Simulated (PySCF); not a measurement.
# C4H4FO2S−: NMR shifts and electronic excitations in gas and solvents, part 2 of 2

PySCF 2.14.0. Atoms count from 0. The steps go on from the part before.

## (5) Ultraviolet spectrum: CAM-B3LYP/def2-SVPD

The job: settings as JSON, then the geometry in Å.

```
{"job": {"kind": "uv", "xc": "CAM-B3LYP", "basis": "def2-SVPD", "dynamic": true, "nstates": 6, "ntriplets": 0}, "charge": -1, "multiplicity": 1}
C      2.236624     1.315986     0.019718
C      1.306137     0.548505     0.179444
C      0.170888    -0.310698     0.409689
C     -0.369769    -1.008776    -0.802822
F      0.469436    -1.231058     1.406597
S     -1.370929     0.770046     1.087201
O     -2.385041    -0.339104     1.209022
O     -1.584736     1.649207    -0.117566
H      3.035795     2.015112    -0.130519
H      0.351920    -1.725601    -1.227312
H     -0.635703    -0.244268    -1.546810
H     -1.295882    -1.519045    -0.490598
```

Level: TDDFT CAM-B3LYP/def2-SVPD, vertical, gas phase, core orbitals frozen in the response.

Output:

```text
coarse grid: 11712 points
cycle   1  E = -802.2724442156  dE =  1.386e+00  |g| = 1.242e+00  |ddm| = 9.519e+00
cycle   2  E = -801.6319904087  dE =  6.405e-01  |g| = 2.213e+00  |ddm| = 4.004e+00
cycle   3  E = -802.5908836152  dE = -9.589e-01  |g| = 1.700e-01  |ddm| = 2.673e+00
cycle   4  E = -802.5947893604  dE = -3.906e-03  |g| = 1.200e-01  |ddm| = 4.556e-01
cycle   5  E = -802.5976755368  dE = -2.886e-03  |g| = 3.546e-02  |ddm| = 2.327e-01
cycle   6  E = -802.5979520978  dE = -2.766e-04  |g| = 1.093e-02  |ddm| = 6.602e-02
cycle   7  E = -802.5979757670  dE = -2.367e-05  |g| = 3.756e-03  |ddm| = 1.888e-02
cycle   8  E = -802.5979792880  dE = -3.521e-06  |g| = 1.355e-03  |ddm| = 8.726e-03
final grid: 112088 points
cycle   9  E = -802.7138180666  dE = -2.452e-05  |g| = 4.659e-03  |ddm| = 1.045e-01
cycle  10  E = -802.7138139623  dE =  4.104e-06  |g| = 6.797e-03  |ddm| = 1.581e-02
cycle  11  E = -802.7138224245  dE = -8.462e-06  |g| = 8.339e-04  |ddm| = 7.129e-03
cycle  12  E = -802.7138225558  dE = -1.313e-07  |g| = 2.769e-04  |ddm| = 1.248e-03
cycle  13  E = -802.7138225723  dE = -1.655e-08  |g| = 1.228e-04  |ddm| = 5.522e-04
cycle  14  E = -802.7138225762  dE = -3.819e-09  |g| = 2.985e-05  |ddm| = 2.235e-04
cycle  15  E = -802.7138225765  dE = -3.547e-10  |g| = 1.662e-05  |ddm| = 7.997e-05
converged SCF energy = -802.7138225765

Static polarisability (au): isotropic 89.361, principal 71.825 82.522 113.736

Singlet excitations
state   eV       nm        f      main configurations
  1   4.4522    278.5   0.06797   H->L+1 0.87
  2   4.8774    254.2   0.07358   H->L+3 0.57, H->L 0.23
  3   5.0853    243.8   0.04026   H->L 0.38, H->L+2 0.27, H->L+3 0.17
  4   5.3114    233.4   0.00706   H->L+2 0.40, H->L 0.27, H->L+6 0.17
  5   5.5450    223.6   0.05217   H->L+5 0.59, H->L+4 0.17, H->L+3 0.15
  6   5.6100    221.0   0.02133   H->L+4 0.64, H->L+5 0.19
```

Run time: 54 s. Hardware: 1 thread of Arm Neoverse V1, shared host; peak memory 0.96 GiB.

Frontier orbitals and where they lie:

```
orbital     eV                      atoms
 HOMO−3  -5.03  O7 42 %, O6 41 %, S5 10 %
 HOMO−2  -4.73  O7 34 %, O6 27 %, S5 17 %
 HOMO−1  -4.48   O6 47 %, O7 42 %, S5 6 %
   HOMO  -2.72  S5 26 %, O7 23 %, O6 21 %
   LUMO   4.51   C0 48 %, H8 28 %, S5 7 %
 LUMO+1   4.77  C0 24 %, C1 22 %, S5 19 %
 LUMO+2   5.04  S5 23 %, C3 18 %, H9 13 %
```

With each of the 6 states as a Gaussian band of 0.4 eV half-width at 1/e, the curve within the window shown has maxima at 253 nm (ε 5,400) L/(mol cm). Beyond the last state computed it falls off for lack of states. The curve at chosen wavelengths:

(nm, ε (L/mol/cm)): (210, 1468), (214, 2246), (219, 3159), (223, 3694), (228, 4104), (232, 4325), (237, 4606), (241, 4864), (246, 5165), (250, 5320), (255, 5356), (259, 5261), (264, 5024), (268, 4766), (273, 4377), (277, 4017), (282, 3511), (286, 3073), (291, 2512), (295, 2075), (300, 1573), (304, 1224), (309, 864), (313, 637), (318, 421), (322, 296)

Ground-state properties from the same run:

```
           property  computed
polarisability (Å³)     13.24
 HOMO–LUMO gap (eV)      7.23
      −ε(HOMO) (eV)      2.72
C6 with itself (au)      2906
```

## (6) Excited states and response: CAM-B3LYP/def2-SVPD in acetonitrile

The job, as its differences from that of step 5:

```diff
@@ -1,2 +1,2 @@
-{"job": {"kind": "uv", "xc": "CAM-B3LYP", "basis": "def2-SVPD", "dynamic": true, "nstates": 6, "ntriplets": 0}, "charge": -1, "multiplicity": 1}
+{"job": {"kind": "uv", "xc": "CAM-B3LYP", "basis": "def2-SVPD", "solvent": "acetonitrile", "nstates": 6, "ntriplets": 0}, "charge": -1, "multiplicity": 1}
 C      2.236624     1.315986     0.019718
```

Level: TDDFT CAM-B3LYP/def2-SVPD, vertical, IEF-PCM acetonitrile (non-equilibrium linear response), core orbitals frozen in the response.

Output:

```text
coarse grid: 11712 points
cycle   1  E = -802.3932118155  dE =  1.266e+00  |g| = 1.218e+00  |ddm| = 9.543e+00
cycle   2  E = -801.9413471222  dE =  4.519e-01  |g| = 1.978e+00  |ddm| = 3.693e+00
cycle   3  E = -802.6881462604  dE = -7.468e-01  |g| = 1.192e-01  |ddm| = 2.311e+00
cycle   4  E = -802.6901432958  dE = -1.997e-03  |g| = 8.307e-02  |ddm| = 3.339e-01
cycle   5  E = -802.6916218799  dE = -1.479e-03  |g| = 2.121e-02  |ddm| = 1.942e-01
cycle   6  E = -802.6917243640  dE = -1.025e-04  |g| = 6.470e-03  |ddm| = 4.381e-02
cycle   7  E = -802.6917336539  dE = -9.290e-06  |g| = 2.472e-03  |ddm| = 1.448e-02
final grid: 112088 points
cycle   8  E = -802.8074930744  dE = -2.493e-05  |g| = 4.123e-03  |ddm| = 1.043e-01
cycle   9  E = -802.8074894488  dE =  3.626e-06  |g| = 6.249e-03  |ddm| = 1.286e-02
cycle  10  E = -802.8074967056  dE = -7.257e-06  |g| = 4.897e-04  |ddm| = 6.042e-03
cycle  11  E = -802.8074967558  dE = -5.025e-08  |g| = 2.667e-04  |ddm| = 1.060e-03
cycle  12  E = -802.8074967747  dE = -1.884e-08  |g| = 1.118e-04  |ddm| = 5.873e-04
cycle  13  E = -802.8074967779  dE = -3.230e-09  |g| = 2.460e-05  |ddm| = 1.921e-04
cycle  14  E = -802.8074967784  dE = -4.966e-10  |g| = 1.420e-05  |ddm| = 1.223e-04
converged SCF energy = -802.8074967784

Static polarisability (au): isotropic 117.132, principal 95.553 108.914 146.930

Singlet excitations
state   eV       nm        f      main configurations
  1   4.8950    253.3   0.12416   H->L 0.90
  2   5.4641    226.9   0.05688   H->L+1 0.36, H->L+2 0.34, H->L+4 0.10
  3   5.6934    217.8   0.04622   H->L+2 0.47, H->L+1 0.34
  4   6.0469    205.0   0.02783   H->L+3 0.70, H->L+1 0.10
  5   6.1041    203.1   0.03677   H->L+4 0.36, H->L+1 0.14
  6   6.3416    195.5   0.04351   H-4->L 0.24, H-2->L 0.23, H->L+4 0.19
```

Run time: 43 s. Hardware: 1 thread of Arm Neoverse V1, shared host; peak memory 1 GiB.

Key values: HOMO -7.06 eV, LUMO 1.05 eV; lowest singlet 4.89 eV.

## (7) TDDFT and polarisability: CAM-B3LYP/def2-SVPD in benzene

The job, as its differences from that of step 6:

```diff
@@ -1,2 +1,2 @@
-{"job": {"kind": "uv", "xc": "CAM-B3LYP", "basis": "def2-SVPD", "solvent": "acetonitrile", "nstates": 6, "ntriplets": 0}, "charge": -1, "multiplicity": 1}
+{"job": {"kind": "uv", "xc": "CAM-B3LYP", "basis": "def2-SVPD", "solvent": "benzene", "nstates": 6, "ntriplets": 0}, "charge": -1, "multiplicity": 1}
 C      2.236624     1.315986     0.019718
```

Method: TDDFT CAM-B3LYP/def2-SVPD, vertical, IEF-PCM benzene (non-equilibrium linear response), core orbitals frozen in the response.

Output:

```text
coarse grid: 11712 points
cycle   1  E = -802.3385864007  dE =  1.320e+00  |g| = 1.229e+00  |ddm| = 9.531e+00
cycle   2  E = -801.8087073529  dE =  5.299e-01  |g| = 2.082e+00  |ddm| = 3.783e+00
cycle   3  E = -802.6439331914  dE = -8.352e-01  |g| = 1.421e-01  |ddm| = 2.421e+00
cycle   4  E = -802.6466528414  dE = -2.720e-03  |g| = 1.005e-01  |ddm| = 3.838e-01
cycle   5  E = -802.6487757138  dE = -2.123e-03  |g| = 2.699e-02  |ddm| = 2.150e-01
cycle   6  E = -802.6489398628  dE = -1.641e-04  |g| = 8.331e-03  |ddm| = 5.305e-02
cycle   7  E = -802.6489541621  dE = -1.430e-05  |g| = 3.058e-03  |ddm| = 1.636e-02
cycle   8  E = -802.6489564178  dE = -2.256e-06  |g| = 1.035e-03  |ddm| = 6.390e-03
final grid: 112088 points
cycle   9  E = -802.7647593193  dE = -2.490e-05  |g| = 4.439e-03  |ddm| = 1.038e-01
cycle  10  E = -802.7647564669  dE =  2.852e-06  |g| = 6.175e-03  |ddm| = 1.448e-02
cycle  11  E = -802.7647632805  dE = -6.814e-06  |g| = 6.974e-04  |ddm| = 6.130e-03
cycle  12  E = -802.7647633719  dE = -9.141e-08  |g| = 2.723e-04  |ddm| = 1.181e-03
cycle  13  E = -802.7647633880  dE = -1.611e-08  |g| = 1.126e-04  |ddm| = 5.250e-04
cycle  14  E = -802.7647633912  dE = -3.188e-09  |g| = 2.450e-05  |ddm| = 2.006e-04
cycle  15  E = -802.7647633915  dE = -2.833e-10  |g| = 1.644e-05  |ddm| = 7.464e-05
converged SCF energy = -802.7647633915

Static polarisability (au): isotropic 100.179, principal 80.248 92.399 127.892

Singlet excitations
state   eV       nm        f      main configurations
  1   4.6516    266.5   0.12338   H->L 0.89
  2   5.1692    239.9   0.09236   H->L+2 0.53, H->L+1 0.19, H->L+3 0.13
  3   5.4496    227.5   0.02594   H->L+1 0.33, H->L+2 0.32, H->L+3 0.20
  4   5.7409    216.0   0.03985   H->L+1 0.33, H->L+3 0.28, H->L+6 0.12
  5   5.8860    210.6   0.03777   H->L+5 0.49, H->L+4 0.23, H->L+3 0.10
  6   6.0850    203.8   0.05054   H->L+4 0.56, H->L+5 0.28
```

Run time: 43 s. Hardware: 1 thread of Arm Neoverse V1, shared host; peak memory 1 GiB.

This run: HOMO -5.16 eV, LUMO 2.65 eV; lowest singlet 4.65 eV.

## (8) Side by side: NMR shifts

Shifts (ppm) of some atoms, chosen among heavy atoms and hydrogens apart, means over like atoms, with basis size and wall time:

```csv
run,C1,C0,H8,H9,F4,S5,O6,functions,time
PBE0/pcSseg-1 in acetonitrile,90.6,88.4,3.30,1.59,-184.3,482,219.3,163,22 s
PBE0/pcSseg-1 in benzene,94.1,82.9,2.78,1.50,-189.6,493,233.7,163,19 s
```

The continuum's effect on the ground state:

```csv
solvent,ε,polarisation energy (Eh)
benzene,2.27,-0.0529
acetonitrile,35.69,-0.0997
```

## (9) Side by side: electronic excitations

Excitations and ground-state properties, with basis size and wall time:

```
                                run  lowest singlet (eV)  brightest (eV)      f  gap (eV)  α (Å³)  functions  time
                CAM-B3LYP/def2-SVPD                 4.45            4.88  0.074      7.23   13.24        208  54 s
CAM-B3LYP/def2-SVPD in acetonitrile                 4.89            4.89  0.124      8.11   17.36        208  43 s
     CAM-B3LYP/def2-SVPD in benzene                 4.65            4.65  0.123      7.81   14.85        208  43 s
```

The continuum's effect on the ground state:

```
     solvent      ε  polarisation energy (Eh)
     benzene   2.27                   -0.0522
acetonitrile  35.69                   -0.0998
```

## (10) What came out

The summary covers parts 1 to 2.

```
                                                                             quantity                        value
                                                                          point group                           C1
                                                 rotational constants (main isotopes)         2.52, 1.51, 1.22 GHz
                                 13C shifts against TMS (PBE0/pcSseg-1, acetonitrile)  110.3, 90.6, 88.4, 15.4 ppm
 1H shifts against TMS (PBE0/pcSseg-1, acetonitrile, means over atoms taken as alike)               3.30, 1.59 ppm
                               19F shifts against CFCl3 (PBE0/pcSseg-1, acetonitrile)                   -184.3 ppm
                                 33S shifts against CS2 (PBE0/pcSseg-1, acetonitrile)                      482 ppm
17O shifts against H2O (PBE0/pcSseg-1, acetonitrile, means over atoms taken as alike)                    219.3 ppm
                                                 lowest singlet (CAM-B3LYP/def2-SVPD)  4.45 eV (278 nm), f = 0.068
                                             brightest single state of those computed  state 2, 4.88 eV, f = 0.074
                                                             range of the shift of O6           219.3 to 233.7 ppm
                                                          range of the lowest singlet              4.45 to 4.89 eV
```

In words: The optimisation took 10 steps and gained 0.146 eV; among the close pairs (by a distance rule), C3–H9 changed most, from 1.068 to 1.102 Å. No frequency check was run at this level, so the end point may be a saddle. At PBE0/pcSseg-1: Shielding is most anisotropic at C1 (span 305 ppm, paramagnetic term -168 ppm). The lowest singlet, at 4.45 eV, is HOMO→LUMO+1 0.87 and is bright; of the 6 states computed, the strongest absorption comes from state 2 at 4.88 eV. The lowest singlet lies above −ε(HOMO); no detachment energy was computed, so the anion's states may not be bound. Across the 2 runs the shift of O6 (with its like atoms) moves most, between 219.3 (PBE0/pcSseg-1 in acetonitrile) and 233.7 ppm (PBE0/pcSseg-1 in benzene). The continuum holds electrostatics alone: no hydrogen bonds to the solvent, and the gas-phase geometry is kept. The lowest singlet runs from 4.45 eV (CAM-B3LYP/def2-SVPD) to 4.89 eV (CAM-B3LYP/def2-SVPD in acetonitrile), while the orbital gap spans 7.23 to 8.11 eV. The lowest state need not be the same one in every run.
